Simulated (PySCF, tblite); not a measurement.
# C₄H₄GeS− (doublet): geometry, infrared bands and EPR parameters

What infrared bands and EPR parameters should C₄H₄GeS− (doublet) (`C#C/[C]([GeH3])=[C]\[S-]`) show?

Programs: tblite 0.8.0 and PySCF 2.14.0, with density-fitted response routines of our own. Each step states its level of theory. These are calculated values for one molecule in the gas phase, unless marked as measured. Atoms count from 0, in the outputs and in this text.

## Step 1: The starting structure

10 atoms, charge -1, multiplicity 2; geometry from: force field or distance geometry start.

Bonds of the start (Å): C0–C1 1.23, C1–C2 1.42, C2–Ge3 1.93, C2–C4 1.33, C4–S5 1.80, C0–H6 1.05, Ge3–H7 1.56, Ge3–H8 1.56, Ge3–H9 1.55.

## Step 2: Relaxing the molecule with GFN2-xTB

What the job is given:

```
{"job": {"kind": "relax", "xc": "GFN2-xTB", "basis": "xTB"}, "charge": -1, "multiplicity": 2}
C      2.224200    -0.967700     0.271400
C      1.207000    -0.299800     0.074500
C      0.022800     0.461300    -0.115900
Ge    -1.745500    -0.299400    -0.008000
C      0.092300     1.758900    -0.394900
S      1.744000     2.460400    -0.512000
H      3.094900    -1.536600     0.427900
H     -2.227100    -0.095300     1.464500
H     -1.672400    -1.844900    -0.223500
H     -2.731300     0.367700    -1.006400
```

Launch:

```bash
$ OMP_NUM_THREADS=1 python probes_run.py task.json out
```

The driver reads the jobs from task.json and runs them one after another.

What it wrote:

```text
step      E/eV     max force
  0    -430.18854    3.627
  1    -430.29367    6.677
  2    -430.53668    2.276
  3    -430.62434    0.944
  4    -430.69347    1.020
  5    -430.80029    0.993
  6    -430.83209    0.475
  7    -430.84881    0.376
  8    -430.86482    0.333
  9    -430.87448    0.263
 10    -430.88167    0.278
 11    -430.88732    0.247
 12    -430.89217    0.232
 13    -430.89572    0.163
 14    -430.89857    0.158
 15    -430.90101    0.124
 16    -430.90291    0.127
 17    -430.90472    0.170
 18    -430.90710    0.201
 19    -430.91026    0.177
 20    -430.91384    0.191
 21    -430.91700    0.138
 22    -430.91951    0.165
 23    -430.92199    0.177
 24    -430.92512    0.213
 25    -430.92774    0.165
 26    -430.92876    0.059
 27    -430.92912    0.053
 28    -430.92936    0.045
 29    -430.92968    0.058
 30    -430.93006    0.050
 31    -430.93032    0.039
 32    -430.93042    0.027
 33    -430.93045    0.023
 34    -430.93048    0.015
 35    -430.93052    0.016
 36    -430.93056    0.024
 37    -430.93061    0.025
 38    -430.93064    0.016
 39    -430.93066    0.013
 40    -430.93068    0.017
 41    -430.93072    0.027
 42    -430.93076    0.030
 43    -430.93081    0.024
 44    -430.93084    0.018
 45    -430.93087    0.023
 46    -430.93091    0.032
 47    -430.93098    0.038
 48    -430.93107    0.032
 49    -430.93113    0.013
 50    -430.93115    0.012
 51    -430.93117    0.010
 52    -430.93118    0.012
 53    -430.93121    0.023
 54    -430.93126    0.031
 55    -430.93132    0.031
 56    -430.93137    0.018
 57    -430.93140    0.016
 58    -430.93142    0.016
 59    -430.93146    0.026
 60    -430.93154    0.046
 61    -430.93171    0.069
 62    -430.93200    0.080
 63    -430.93227    0.059
 64    -430.93246    0.033
 65    -430.93257    0.029
 66    -430.93269    0.034
 67    -430.93295    0.055
 68    -430.93342    0.084
 69    -430.93399    0.102
 70    -430.93435    0.062
 71    -430.93475    0.050
 72    -430.93494    0.025
 73    -430.93504    0.024
 74    -430.93518    0.021
 75    -430.93526    0.022
 76    -430.93532    0.022
 77    -430.93537    0.024
 78    -430.93544    0.027
 79    -430.93561    0.037
 80    -430.93603    0.059
 81    -430.93672    0.091
 82    -430.93713    0.083
 83    -430.93599    0.103
 84    -430.93781    0.054
 85    -430.93796    0.037
 86    -430.93825    0.035
 87    -430.93838    0.042
 88    -430.93869    0.052
 89    -430.93897    0.046
 90    -430.93918    0.027
 91    -430.93927    0.025
 92    -430.93932    0.017
 93    -430.93936    0.012
 94    -430.93938    0.011
 95    -430.93940    0.013
 96    -430.93942    0.012
 97    -430.93944    0.008
```

The steps of the relaxation: (not every step is listed)

| step | energy from step 0 (eV) | largest force (eV/Å) |
| --- | --- | --- |
| 0 | 0.0000 | 3.6271 |
| 1 | -0.1051 | 6.6769 |
| 2 | -0.3481 | 2.2764 |
| 3 | -0.4358 | 0.9436 |
| 4 | -0.5049 | 1.0197 |
| 5 | -0.6118 | 0.9926 |
| 6 | -0.6436 | 0.4749 |
| 7 | -0.6603 | 0.3757 |
| 8 | -0.6763 | 0.3333 |
| 16 | -0.7144 | 0.1274 |
| 24 | -0.7366 | 0.2126 |
| 32 | -0.7419 | 0.0275 |
| 40 | -0.7421 | 0.0173 |
| 48 | -0.7425 | 0.0318 |
| 56 | -0.7428 | 0.0181 |
| 64 | -0.7439 | 0.0332 |
| 72 | -0.7464 | 0.0246 |
| 80 | -0.7475 | 0.0592 |
| 88 | -0.7502 | 0.0518 |
| 92 | -0.7508 | 0.0173 |
| 93 | -0.7508 | 0.0124 |
| 94 | -0.7508 | 0.0115 |
| 95 | -0.7509 | 0.0134 |
| 96 | -0.7509 | 0.0123 |
| 97 | -0.7509 | 0.0081 |

Distances of close pairs at the start and the end, largest changes first:

| bond | before (Å) | after (Å) | change (Å) |
| --- | --- | --- | --- |
| C4–S5 | 1.798 | 1.634 | -0.165 |
| Ge3–H9 | 1.554 | 1.511 | -0.043 |
| Ge3–H7 | 1.563 | 1.528 | -0.035 |
| Ge3–H8 | 1.562 | 1.529 | -0.033 |
| C0–C1 | 1.233 | 1.206 | -0.027 |
| C2–C4 | 1.329 | 1.345 | +0.015 |
| C1–C2 | 1.421 | 1.406 | -0.014 |
| C2–Ge3 | 1.928 | 1.940 | +0.012 |

The next job starts from the end point, and lists it.

## Step 3: Vibrational analysis with GFN2-xTB

What the job is given:

```
{"job": {"kind": "ir", "xc": "GFN2-xTB", "basis": "xTB"}, "charge": -1, "multiplicity": 2}
C      2.196491    -1.051410     0.502597
C      1.244147    -0.374765     0.203305
C      0.160958     0.445629    -0.158481
Ge    -1.628069    -0.282337     0.018691
C      0.284128     1.702047    -0.621199
S      1.442508     2.800190    -0.969830
H      3.038835    -1.624443     0.759463
H     -2.061585    -0.736597     1.411830
H     -1.948628    -1.549843    -0.773868
H     -2.719904     0.676184    -0.395036
```

What it wrote:

```text
mode    cm-1     km/mol
  1      57.1      0.10
  2      85.1      1.19
  3     114.6      1.95
  4     144.7      0.73
  5     223.9      0.00
  6     246.4      4.43
  7     347.8      4.19
  8     358.1      5.78
  9     432.2     96.63
 10     469.0     77.38
 11     534.2      3.90
 12     539.9      0.50
 13     645.9     32.28
 14     790.0    750.00
 15     857.9    151.18
 16     885.8    181.52
 17     904.5    299.73
 18    1054.9     41.40
 19    1529.9    348.45
 20    1734.0    628.81
 21    1796.3    814.16
 22    1918.1    619.60
 23    2203.2    145.75
 24    3352.3     13.01
```

Which atoms move in the most intense modes:

| cm⁻¹ | km/mol | atoms |
| --- | --- | --- |
| 790 | 750.0 | H9 31 %, H7 21 %, H8 21 %, C2 12 % |
| 858 | 151.2 | H9 55 %, H7 22 %, H8 22 % |
| 886 | 181.5 | C2 37 %, S5 17 %, C4 15 %, H9 13 % |
| 904 | 299.7 | H8 46 %, H7 46 % |
| 1530 | 348.4 | C4 57 %, C2 41 % |
| 1734 | 628.8 | H8 49 %, H7 42 % |
| 1796 | 814.2 | H7 52 %, H8 46 % |
| 1918 | 619.6 | H9 90 % |

## Step 4: g tensor and hyperfine couplings: B3LYP/def2-TZVP-core+pcH-1

The job, as its differences from that of step 3:

```diff
@@ -1,2 +1,2 @@
-{"job": {"kind": "ir", "xc": "GFN2-xTB", "basis": "xTB"}, "charge": -1, "multiplicity": 2}
+{"job": {"kind": "epr", "basis": "pcH-1"}, "charge": -1, "multiplicity": 2}
 C      2.196491    -1.051410     0.502597
```

Method: UKS B3LYP, def2-TZVP-core on Ge, pcH-1 on C H S, non-relativistic, mean-field spin-orbit, GIAO.

What it wrote:

```text
UKS, coarse grid
  cycle   1  E = -2629.89983227  |g| = 1.35e+00
  cycle   2  E = -2629.85282572  |g| = 9.08e-01
  cycle   3  E = -2629.97524977  |g| = 4.02e-01
  cycle   4  E = -2629.99970103  |g| = 1.99e-01
  cycle   5  E = -2630.01999403  |g| = 2.61e-02
  cycle   6  E = -2630.02030205  |g| = 8.13e-03
  cycle   7  E = -2630.02033331  |g| = 2.37e-03
  cycle   8  E = -2630.02033771  |g| = 1.51e-03
  cycle   9  E = -2630.02033761  |g| = 7.21e-04
UKS, final grid
  cycle   1  E = -2630.02033947  |g| = 1.20e-03
  cycle   2  E = -2630.02033710  |g| = 2.49e-03
  cycle   3  E = -2630.02034036  |g| = 1.89e-04
  cycle   4  E = -2630.02034039  |g| = 1.81e-04
  cycle   5  E = -2630.02034043  |g| = 8.86e-05
  cycle   6  E = -2630.02034044  |g| = 3.83e-05
  cycle   7  E = -2630.02034044  |g| = 1.39e-05
E = -2630.02034044 Eh   <S^2> = 0.7561 (exact 0.7500)
g shifts (ppm)      1          2          3
  rmc          -195       -195       -195
  gc             31          1         -1
  oz_so       -3146        184       4308
  total       -3309         -9       4112
hyperfine (MHz)  atom isotope    a_iso     a_fc   dipolar eigenvalues
    0   13C      11.51      11.47     -3.88      0.57      3.31
    1   13C      72.94      72.92     -2.49     -2.05      4.54
    2   13C      59.10      59.16    -10.10     -1.37     11.46
    3  73Ge     -36.96     -37.10     -2.15      0.95      1.20
    4   13C     251.78     252.09    -56.97    -48.33    105.30
    5   33S      12.74      12.79    -35.69    -31.44     67.13
    6    1H       2.70       2.69     -0.92     -0.05      0.96
    7    1H       6.31       6.32     -1.13     -0.97      2.10
    8    1H       6.30       6.30     -1.13     -0.97      2.10
    9    1H      -0.04      -0.04     -2.61     -1.83      4.43
```

Wall time 98 s (1 thread of Arm Neoverse V2, shared host); peak memory 1 GiB.

Principal g values 1.99901, 2.00231, 2.00643; g(iso) = 2.00258, against 2.00232 for a free electron.

Mean a(iso) over the nuclei that a row names, and the largest dipolar term of the row (other rows stand at the frozen geometry):

| nuclei | isotope | a(iso) (MHz) | a(iso) (G, at g = 2.0023) | largest dipolar term (MHz) |
| --- | --- | --- | --- | --- |
| C4 | 13C | 251.8 | 89.8 | 105.3 |
| C1 | 13C | 72.9 | 26.0 | 4.5 |
| C2 | 13C | 59.1 | 21.1 | 11.5 |
| Ge3 | 73Ge | -37.0 | -13.2 | -2.1 |
| S5 | 33S | 12.7 | 4.5 | 67.1 |
| C0 | 13C | 11.5 | 4.1 | -3.9 |
| H7, H8, H9 | 1H | 4.2 | 1.5 | 4.4 |
| H6 | 1H | 2.7 | 1.0 | 1.0 |

Mulliken spin populations:

| atom | value (e) |
| --- | --- |
| C0 | -0.02 |
| C1 | 0.04 |
| C2 | -0.07 |
| Ge3 | 0.02 |
| C4 | 0.64 |
| S5 | 0.36 |
| H6 | 0.00 |
| H7 | 0.01 |
| H8 | 0.01 |
| H9 | 0.00 |

In first order the couplings over 0.8 MHz of 1H give 8 distinct lines over 5.5 G, if the averaged nuclei exchange fast.

Orbitals, density, ELF and potential are computed afterwards from the orbital file.

ELF in a plane through or near 8 of the atoms.

Ten even steps from ' ' (0.00) to '@' (1.00):
```
                                                        
                                                        
                                                        
                                                        
                                                        
        ==####++::::::::                                
      --@@@@@@@@##++**++::        ....                  
      --@@@@@@@@==++%%##==      ::----::..              
        ==**%%**++::%%**++....::..::......              
        ..::==**%%%%::==%%++++++--==##..====::..        
          ..--==++**++%%==##..%%==....%%@@@@@@@@==      
                      --##****==::::##@@@@@@@@@@==      
                ..::::++==--++**::  ::%%@@@@@@%%..      
            --**%%####%%**..**@@%%::    ++##--..        
          ..++##@@++==::##**##%%%%==                    
            --##%%==++::**++::......                    
            ..--**##%%@@%%##==                          
                ::++######**==                          
                  ..::----::                            
                                                        
```
The map spans 11.4 Å across and 11.2 Å up, centred on the molecule. Atoms in the plane (x, y in Å): C0 (-2.2, 1.1), C1 (-1.3, 0.4), C2 (-0.1, -0.5), Ge3 (1.6, 0.3), C4 (-0.2, -1.8), S5 (-1.3, -3.0), H6 (-3.1, 1.7), H9 (2.7, -0.7).

log10 of the density (e/Å³) in the same plane.

Values, 10 rows by 14 columns:
```
-4.0 -4.0 -4.0 -4.0 -4.0 -4.0 -4.0 -4.0 -4.0 -4.0 -4.0 -4.0 -4.0 -4.0
-4.0 -4.0 -4.0 -4.0 -4.0 -4.0 -4.0 -4.0 -4.0 -4.0 -4.0 -4.0 -4.0 -4.0
-4.0 -4.0 -3.1 -2.6 -2.4 -2.6 -3.2 -3.6 -3.1 -2.9 -3.1 -3.8 -4.0 -4.0
-4.0 -3.0 -1.5 -0.4 -0.5 -1.0 -1.7 -2.2 -1.7 -1.4 -1.8 -2.7 -3.6 -4.0
-4.0 -3.0 -1.5 -0.4  1.5  0.3 -0.4 -1.0 -0.3  0.2 -0.9 -2.0 -2.9 -4.0
-4.0 -3.9 -2.5 -1.7 -0.9 -0.3  0.3  0.4 -0.2  0.0  0.0 -1.1 -2.3 -3.6
-4.0 -4.0 -3.4 -2.3 -1.4 -0.8  0.2  0.3 -0.9 -1.3 -1.0 -1.7 -2.7 -3.9
-4.0 -4.0 -2.8 -1.6 -0.4  1.2  0.1 -0.4 -1.3 -2.3 -2.8 -3.2 -3.9 -4.0
-4.0 -4.0 -3.2 -2.0 -0.9 -0.2 -0.5 -1.3 -2.4 -3.6 -4.0 -4.0 -4.0 -4.0
-4.0 -4.0 -4.0 -3.3 -2.3 -1.9 -2.0 -2.5 -3.7 -4.0 -4.0 -4.0 -4.0 -4.0
```
The map spans 11.4 Å across and 11.2 Å up, centred on the molecule. Atoms in the plane (x, y in Å): C0 (-2.2, 1.1), C1 (-1.3, 0.4), C2 (-0.1, -0.5), Ge3 (1.6, 0.3), C4 (-0.2, -1.8), S5 (-1.3, -3.0), H6 (-3.1, 1.7), H9 (2.7, -0.7).

On the surface of density 0.002 e/bohr³ the electrostatic potential runs from -5.24 V near S5 to -1.96 V near H6.

The spin density lies nearest to C4 52 %; S5 34 %.

## Step 5: Results

| quantity | value |
| --- | --- |
| strongest single infrared mode (GFN2-xTB) | 1796 cm⁻¹, 814 km/mol |
| zero-point energy (GFN2-xTB) | 30.3 kcal/mol |
| g(iso) (B3LYP) | 2.00258 |
| ⟨S²⟩ | 0.756 (exact 0.75) |
| largest a(iso) (averaged by class) | 13C on C4, 251.8 MHz |

In words: Relaxing lowered the energy by 0.751 eV in 97 steps; the close pair that moved most is C4–S5, from 1.798 to 1.634 Å. All 24 modes are real, so the xTB geometry is a minimum. The strongest single mode, at 1796 cm⁻¹, moves mainly H7 and H8. Unscaled tight-binding wavenumbers are off by several per cent, some by more. Its intensities can rank the bands wrongly. C4 carries the largest spin population, 0.64 e. The isotropic g lies 0.3 ppt above the free-electron value. The hyperfine terms hold no scalar relativity, which the heavier nuclei need.
